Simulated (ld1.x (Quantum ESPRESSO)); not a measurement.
# A PAW potential for samarium, from input to tests

Task: generate the file, and judge it by its errors in other configurations, its logarithmic derivatives, its ghosts and its cutoff.

The numbers are computed with ld1.x (Quantum ESPRESSO) 7.5 (PBEsol, scalar-relativistic, spin-unpolarised reference atom).

### 1 Settings

The settings as typed:

```
element                 : samarium (Sm, Z = 62)
type                    : PAW
frozen core             : [Kr] 4d10
valence charge          : 16
reference configuration : 4f6 5s2 5p6 5d0 6s0 6p0 (charge +2)
partial waves           : 5s (bound): rcut 2.35, rcutus 2.65 bohr; 6s (bound, empty): rcut 2.35, rcutus 2.65 bohr; 5p (bound): rcut 3.10, rcutus 3.35 bohr; 6p (bound, empty): rcut 3.10, rcutus 3.35 bohr; 5d (bound, empty): rcut 2.05, rcutus 2.86 bohr; 5d channel at -0.65 Ry: rcut 2.05, rcutus 2.86 bohr; 4f (bound): rcut 1.35, rcutus 1.45 bohr; 4f channel at -0.55 Ry: rcut 1.35, rcutus 1.45 bohr
local potential         : all-electron potential smoothed inside 1.65 bohr (lloc = -1)
core correction         : Bessel-smoothed model core, default radius (core density twice the valence density)
augmentation charge     : BG, radius 1.10 bohr
```

The outer shells as boxes (Hund's rule for the drawing; the calculation is spin-unpolarised):

```
[Kr] core
4d [↑↓][↑↓][↑↓][↑↓][↑↓]
4f [↑ ][↑ ][↑ ][↑ ][↑ ][↑ ][  ]
5s [↑↓]
5p [↑↓][↑↓][↑↓]
5d [  ][  ][  ][  ][  ]
6s [  ]
6p [  ][  ][  ]
```

The nodes and maxima of the atom's own shells, from an earlier all-electron run, set the scale for the radii.

All-electron outer shells of the reference configuration (PBEsol, scalar-relativistic, ld1.x):

| shell | level (eV) | outermost node (bohr) | outermost maximum (bohr) |
| --- | --- | --- | --- |
| 4p | -260.38 | 0.30 | 0.56 |
| 4d | -141.91 | 0.28 | 0.59 |
| 5s | -56.68 | 0.69 | 1.27 |
| 5p | -36.55 | 0.74 | 1.43 |
| 4f | -15.74 | – | 0.61 |
| 6s | -13.61 | 1.67 | 3.23 |
| 5d | -13.56 | 0.84 | 2.03 |
| 6p | -9.66 | 1.98 | 3.95 |

### 2 Generating the potential

Sm.in reads:

```
 &input
   title='Sm', zed=62., rel=1, dft='PBESOL', iswitch=3,
   config='[Xe] 4f6 5d0 6s0 6p0',
   nld=4, rlderiv=3.65, eminld=-6.0, emaxld=5.0, deld=0.02
 /
 &inputp
   pseudotype=3, lpaw=.true., tm=.true., lloc=-1, rcloc=1.65,
   nlcc=.true., new_core_ps=.true.,
   which_augfun='BG', rmatch_augfun=1.10,
   file_pseudopw='Sm.UPF', file_wfcaegen='ae.wfc', file_wfcncgen='nc.wfc', file_beta='beta', file_chi='chi', file_wfcusgen='us.wfc'
 /
8
5S  1  0   2.00   0.00  2.35  2.65  0.0
6S  2  0   0.00   0.00  2.35  2.65  0.0
5P  2  1   6.00   0.00  3.10  3.35  0.0
6P  3  1   0.00   0.00  3.10  3.35  0.0
5D  3  2   0.00   0.00  2.05  2.86  0.0
5D  3  2   0.00  -0.65  2.05  2.86  0.0
4F  4  3   6.00   0.00  1.35  1.45  0.0
4F  4  3   0.00  -0.55  1.35  1.45  0.0
 &test
   configts(1)='4f6 5s2 5p6 5d0 6s0 6p0'
 /
```

On the command line:

```
$ ld1.x < Sm.in > Sm.out
```

The output, Sm.out (without the banner and most projector matrices):

```text
     Program LD1 v.7.5
     --------------------------- All-electron run ----------------------------

     Sm
     scalar relativistic calculation

     atomic number is 62.00
     dft =PBESOL   lsd =0 sic =0 latt =0  beta=0.20 tr2=1.0E-14
     Exchange-correlation= PBESOL
                           (   1   4  10   8   0   0   0)
     mesh =1259 r(mesh) =  99.27220 a.u. xmin = -7.00 dx = 0.01250
     1 Ry =  13.60569312 eV, c = 137.03599908

     n l     nl                  e(Ry)          e(Ha)          e(eV)
     1 0     1S 1( 2.00)     -3430.4405     -1715.2202    -46673.5201
     2 0     2S 1( 2.00)      -561.4026      -280.7013     -7638.2719
     2 1     2P 1( 6.00)      -500.9453      -250.4727     -6815.7082
     3 0     3S 1( 2.00)      -123.7378       -61.8689     -1683.5390
     3 1     3P 1( 6.00)      -104.8416       -52.4208     -1426.4428
     4 0     4S 1( 2.00)       -25.3468       -12.6734      -344.8606
     4 1     4P 1( 6.00)       -19.1376        -9.5688      -260.3803
     3 2     3D 1(10.00)       -79.2525       -39.6262     -1078.2848
     5 0     5S 1( 2.00)        -4.1660        -2.0830       -56.6810
     5 1     5P 1( 6.00)        -2.6865        -1.3432       -36.5510
     4 2     4D 1(10.00)       -10.4300        -5.2150      -141.9071
     4 3     4F 1( 6.00)        -1.1566        -0.5783       -15.7368
     5 2     5D 1( 0.00)        -0.9966        -0.4983       -13.5596
     6 0     6S 1( 0.00)        -1.0003        -0.5001       -13.6093
     6 1     6P 1( 0.00)        -0.7098        -0.3549        -9.6568

     final scf error:  9.9E-15 reached in  31 iterations

     Etot =  -20845.827765 Ry,  -10422.913883 Ha, -283621.935472 eV

     Ekin =   22282.948771 Ry,   11141.474385 Ha,  303174.962853 eV
     Encl =  -50698.583243 Ry,  -25349.291621 Ha, -689789.365369 eV
     Eh   =    8032.372793 Ry,    4016.186396 Ha,  109285.999267 eV
     Exc  =    -462.566087 Ry,    -231.283043 Ha,   -6293.532223 eV

     normalization and overlap integrals

     s(1S/1S) =  1.000000  <r> =   0.0227  <r2> =    0.0007  r(max) =   0.0144
     s(2S/2S) =  1.000000  <r> =   0.0970  <r2> =    0.0111  r(max) =   0.0819
     s(2P/2P) =  1.000000  <r> =   0.0855  <r2> =    0.0089  r(max) =   0.0662
     s(3S/3S) =  1.000000  <r> =   0.2550  <r2> =    0.0743  r(max) =   0.2341
     s(3P/3P) =  1.000000  <r> =   0.2534  <r2> =    0.0744  r(max) =   0.2283
     s(4S/4S) =  1.000000  <r> =   0.5793  <r2> =    0.3788  r(max) =   0.5408
     s(4P/4P) =  1.000000  <r> =   0.6135  <r2> =    0.4281  r(max) =   0.5615
     s(3D/3D) =  1.000000  <r> =   0.2310  <r2> =    0.0628  r(max) =   0.1869
     s(5S/5S) =  1.000000  <r> =   1.4074  <r2> =    2.2278  r(max) =   1.2654
     s(5P/5P) =  1.000000  <r> =   1.6458  <r2> =    3.0706  r(max) =   1.4339
     s(4D/4D) =  1.000000  <r> =   0.6711  <r2> =    0.5229  r(max) =   0.5903
     s(4F/4F) =  1.000000  <r> =   0.9917  <r2> =    1.3307  r(max) =   0.6129
     s(5D/5D) =  1.000000  <r> =   2.5304  <r2> =    7.4651  r(max) =   2.0347
     s(6S/6S) =  1.000000  <r> =   3.5641  <r2> =   14.1923  r(max) =   3.2312
     s(6P/6P) =  1.000000  <r> =   4.3640  <r2> =   21.3090  r(max) =   3.9466

     ------------------------ End of All-electron run ------------------------

     --------------------- Generating PAW atomic setup --------------------

      Generating local potential from pseudized AE potential:
      Matching radius rcloc =   1.6500

      Local pseudo, rcloc= 1.645 Estimated cut-off energy=     8.86 Ry

      Computing core charge for nlcc:

       r > 0.90 : true rho core
      Core charge pseudized with two Bessel functions
      Integrated core pseudo-charge :  25.10
      Wfc-us  5S rcutus= 2.646  Estimated cut-off energy=     8.22 Ry
      Wfc-us  6S rcutus= 2.646  Estimated cut-off energy=    16.89 Ry
      Wfc-us  5P rcutus= 3.313  Estimated cut-off energy=     8.15 Ry
      Wfc-us  6P rcutus= 3.313  Estimated cut-off energy=     6.40 Ry
      Wfc-us  5D rcutus= 2.852  Estimated cut-off energy=    14.19 Ry
      Wfc-us  5D rcutus= 2.852  Estimated cut-off energy=    15.72 Ry
      Wfc-us  4F rcutus= 1.452  Estimated cut-off energy=    75.09 Ry
      Wfc-us  4F rcutus= 1.452  Estimated cut-off energy=    83.98 Ry

     Required augmentation: BG   radius:    1.100000
     Message from routine us2paw:
     WARNING: using Bloechl style augmentation functions is not a good idea, as analytical overlap are not implemented in pwscf: use BESSEL or GAUSS instead.
     Message from routine us2paw:
     WARNING: using Bloechl style augmentation functions is not a good idea, as analytical overlap are not implemented in pwscf: use BESSEL or GAUSS instead.
     Message from routine us2paw:
     WARNING: using Bloechl style augmentation functions is not a good idea, as analytical overlap are not implemented in pwscf: use BESSEL or GAUSS instead.
     Message from routine us2paw:
     WARNING: using Bloechl style augmentation functions is not a good idea, as analytical overlap are not implemented in pwscf: use BESSEL or GAUSS instead.
     [... 1 repeated line left out ...]
     WARNING: using Bloechl style augmentation functions is not a good idea, as analytical overlap are not implemented in pwscf: use BESSEL or GAUSS instead.
     [... 1 repeated line left out ...]
     WARNING: using Bloechl style augmentation functions is not a good idea, as analytical overlap are not implemented in pwscf: use BESSEL or GAUSS instead.
     [... 1 repeated line left out ...]
     WARNING: using Bloechl style augmentation functions is not a good idea, as analytical overlap are not implemented in pwscf: use BESSEL or GAUSS instead.
     [... 1 repeated line left out ...]
     WARNING: using Bloechl style augmentation functions is not a good idea, as analytical overlap are not implemented in pwscf: use BESSEL or GAUSS instead.
     [... 1 repeated line left out ...]
     WARNING: using Bloechl style augmentation functions is not a good idea, as analytical overlap are not implemented in pwscf: use BESSEL or GAUSS instead.
     [... 1 repeated line left out ...]
     WARNING: using Bloechl style augmentation functions is not a good idea, as analytical overlap are not implemented in pwscf: use BESSEL or GAUSS instead.
     [... 1 repeated line left out ...]
     WARNING: using Bloechl style augmentation functions is not a good idea, as analytical overlap are not implemented in pwscf: use BESSEL or GAUSS instead.
     [... 1 repeated line left out ...]
     WARNING: using Bloechl style augmentation functions is not a good idea, as analytical overlap are not implemented in pwscf: use BESSEL or GAUSS instead.
     [... 1 repeated line left out ...]
     WARNING: using Bloechl style augmentation functions is not a good idea, as analytical overlap are not implemented in pwscf: use BESSEL or GAUSS instead.
     [... 1 repeated line left out ...]
     WARNING: using Bloechl style augmentation functions is not a good idea, as analytical overlap are not implemented in pwscf: use BESSEL or GAUSS instead.
     [... 1 repeated line left out ...]
     WARNING: using Bloechl style augmentation functions is not a good idea, as analytical overlap are not implemented in pwscf: use BESSEL or GAUSS instead.
     [... 1 repeated line left out ...]
     WARNING: using Bloechl style augmentation functions is not a good idea, as analytical overlap are not implemented in pwscf: use BESSEL or GAUSS instead.
     [... 1 repeated line left out ...]
     WARNING: using Bloechl style augmentation functions is not a good idea, as analytical overlap are not implemented in pwscf: use BESSEL or GAUSS instead.
     [... 1 repeated line left out ...]
     WARNING: using Bloechl style augmentation functions is not a good idea, as analytical overlap are not implemented in pwscf: use BESSEL or GAUSS instead.
     [... 1 repeated line left out ...]
     WARNING: using Bloechl style augmentation functions is not a good idea, as analytical overlap are not implemented in pwscf: use BESSEL or GAUSS instead.
     [... 1 repeated line left out ...]
     WARNING: using Bloechl style augmentation functions is not a good idea, as analytical overlap are not implemented in pwscf: use BESSEL or GAUSS instead.
     [... 1 repeated line left out ...]
     WARNING: using Bloechl style augmentation functions is not a good idea, as analytical overlap are not implemented in pwscf: use BESSEL or GAUSS instead.
     [... 1 repeated line left out ...]
     WARNING: using Bloechl style augmentation functions is not a good idea, as analytical overlap are not implemented in pwscf: use BESSEL or GAUSS instead.
     [... 1 repeated line left out ...]
     WARNING: using Bloechl style augmentation functions is not a good idea, as analytical overlap are not implemented in pwscf: use BESSEL or GAUSS instead.
     [... 1 repeated line left out ...]
     WARNING: using Bloechl style augmentation functions is not a good idea, as analytical overlap are not implemented in pwscf: use BESSEL or GAUSS instead.
     [... 1 repeated line left out ...]
     WARNING: using Bloechl style augmentation functions is not a good idea, as analytical overlap are not implemented in pwscf: use BESSEL or GAUSS instead.
     [... 1 repeated line left out ...]
     WARNING: using Bloechl style augmentation functions is not a good idea, as analytical overlap are not implemented in pwscf: use BESSEL or GAUSS instead.
     [... 1 repeated line left out ...]
     WARNING: using Bloechl style augmentation functions is not a good idea, as analytical overlap are not implemented in pwscf: use BESSEL or GAUSS instead.
     [... 1 repeated line left out ...]
     WARNING: using Bloechl style augmentation functions is not a good idea, as analytical overlap are not implemented in pwscf: use BESSEL or GAUSS instead.
     [... 1 repeated line left out ...]
     WARNING: using Bloechl style augmentation functions is not a good idea, as analytical overlap are not implemented in pwscf: use BESSEL or GAUSS instead.
     Gaussians generated with zeta:    27.324380

     Estimated PAW energy = -595.235148 Ryd

     The PAW screened D coefficients
     5.03374     6.67460     0.00000     0.00000     0.00000     0.00000
     0.00000     0.00000
     6.67460     6.35499     0.00000     0.00000     0.00000     0.00000
     0.00000     0.00000
     0.00000     0.00000    -1.24611    -0.53271     0.00000     0.00000
     0.00000     0.00000
     0.00000     0.00000    -0.53271     0.10172     0.00000     0.00000
     0.00000     0.00000
     0.00000     0.00000     0.00000     0.00000     0.14398     0.10316
     0.00000     0.00000
     0.00000     0.00000     0.00000     0.00000     0.10316     0.07591
     0.00000     0.00000
     0.00000     0.00000     0.00000     0.00000     0.00000     0.00000
    -2.71395    -1.43962
     0.00000     0.00000     0.00000     0.00000     0.00000     0.00000
    -1.43962    -0.75568

     The PAW descreened D coefficients (US)
     0.49628   -17.81892     0.00000     0.00000     0.00000     0.00000
     0.00000     0.00000
   -17.81892   -20.40948     0.00000     0.00000     0.00000     0.00000
     0.00000     0.00000
     0.00000     0.00000    31.22373    13.59801     0.00000     0.00000
     0.00000     0.00000
     0.00000     0.00000    13.59801     2.06379     0.00000     0.00000
     0.00000     0.00000
     0.00000     0.00000     0.00000     0.00000     3.53899     2.65755
     0.00000     0.00000
     0.00000     0.00000     0.00000     0.00000     2.65755     1.96751
     0.00000     0.00000
     0.00000     0.00000     0.00000     0.00000     0.00000     0.00000
    25.71486    15.27301
     0.00000     0.00000     0.00000     0.00000     0.00000     0.00000
    15.27301     9.09677

     ------------------- End of pseudopotential generation -------------------

     [... the all-electron block is printed once more ...]


     Computing logarithmic derivative in   3.63873
     Computing logarithmic derivative in   3.63873
     Computing the partial wave expansion
     R is outside the sphere for l=    0 j= 0.00
     R is outside the sphere for l=    0 j= 0.00
     R is outside the sphere for l=    1 j= 0.00
     R is outside the sphere for l=    1 j= 0.00
     R is outside the sphere for l=    2 j= 0.00
     R is outside the sphere for l=    2 j= 0.00
     R is outside the sphere for l=    3 j= 0.00
     R is outside the sphere for l=    3 j= 0.00

     ---------------------- Testing the pseudopotential ----------------------

     Sm
     scalar relativistic calculation

     atomic number is 62.00   valence charge is 16.00
     dft = SLA  PW   PSX  PSC   lsd =0 sic =0 latt =0  beta=0.20 tr2=1.0E-14
     mesh =1259 r(mesh) =  99.27220 xmin = -7.00 dx = 0.01250

     n l     nl             e AE (Ry)        e PS (Ry)    De AE-PS (Ry)
     4 3     4F   1( 6.00)       -1.15663       -1.15663        0.00000
     1 0     5S   1( 2.00)       -4.16597       -4.16598        0.00000
     2 1     5P   1( 6.00)       -2.68645       -2.68645        0.00000
     3 2     5D   1( 0.00)       -0.99661       -0.99661        0.00000
     2 0     6S   1( 0.00)       -1.00026       -1.00027        0.00000
     3 1     6P   1( 0.00)       -0.70976       -0.70977        0.00000

     eps = 6.1E-15  iter =  7

     Etot =  -20845.827765 Ry,  -10422.913883 Ha, -283621.935472 eV
     Etotps =  -595.235145 Ry,    -297.617573 Ha,   -8098.586721 eV

     Ekin =     315.092253 Ry,     157.546127 Ha,    4287.048501 eV
     Encl =    -582.070549 Ry,    -291.035274 Ha,   -7919.473263 eV
     Ehrt =     134.309235 Ry,      67.154618 Ha,    1827.370241 eV
     Ecxc =    -462.566085 Ry,    -231.283042 Ha,   -6293.532201 eV
     (Ecc =     -84.921822 Ry,     -42.460911 Ha,   -1155.420252 eV)

     ---------------------- End of pseudopotential test ----------------------
```

Wall time 3.2 s (1 thread of Intel Xeon Platinum 8488C, shared host). This counts the later configuration tests of the new file too.

All-electron and pseudo partial waves u(r) = r·R(r), from the program's wave files:

| r (bohr) | 4f AE | 4f PS |
| --- | --- | --- |
| 0.168 | 0.2227 | 0.0030 |
| 0.335 | 0.7134 | 0.0416 |
| 0.503 | 0.9716 | 0.1665 |
| 0.670 | 1.0013 | 0.3734 |
| 0.838 | 0.9256 | 0.5854 |
| 1.005 | 0.8183 | 0.7023 |
| 1.172 | 0.7102 | 0.6936 |
| 1.340 | 0.6112 | 0.6113 |
| 1.508 | 0.5245 | 0.5245 |
| 1.675 | 0.4504 | 0.4504 |
| 1.842 | 0.3870 | 0.3870 |
| 2.010 | 0.3326 | 0.3326 |
| 2.178 | 0.2861 | 0.2861 |
| 2.345 | 0.2466 | 0.2466 |
| 2.512 | 0.2127 | 0.2127 |
| 2.680 | 0.1835 | 0.1835 |
| 2.848 | 0.1585 | 0.1585 |
| 3.015 | 0.1371 | 0.1371 |
| 3.182 | 0.1187 | 0.1187 |
| 3.350 | 0.1028 | 0.1028 |
| 3.518 | 0.0890 | 0.0890 |
| 3.685 | 0.0772 | 0.0772 |
| 3.852 | 0.0669 | 0.0669 |
| 4.020 | 0.0580 | 0.0580 |
| 4.188 | 0.0502 | 0.0502 |
| 4.355 | 0.0435 | 0.0435 |

(Part 1 of 2 ends here.)
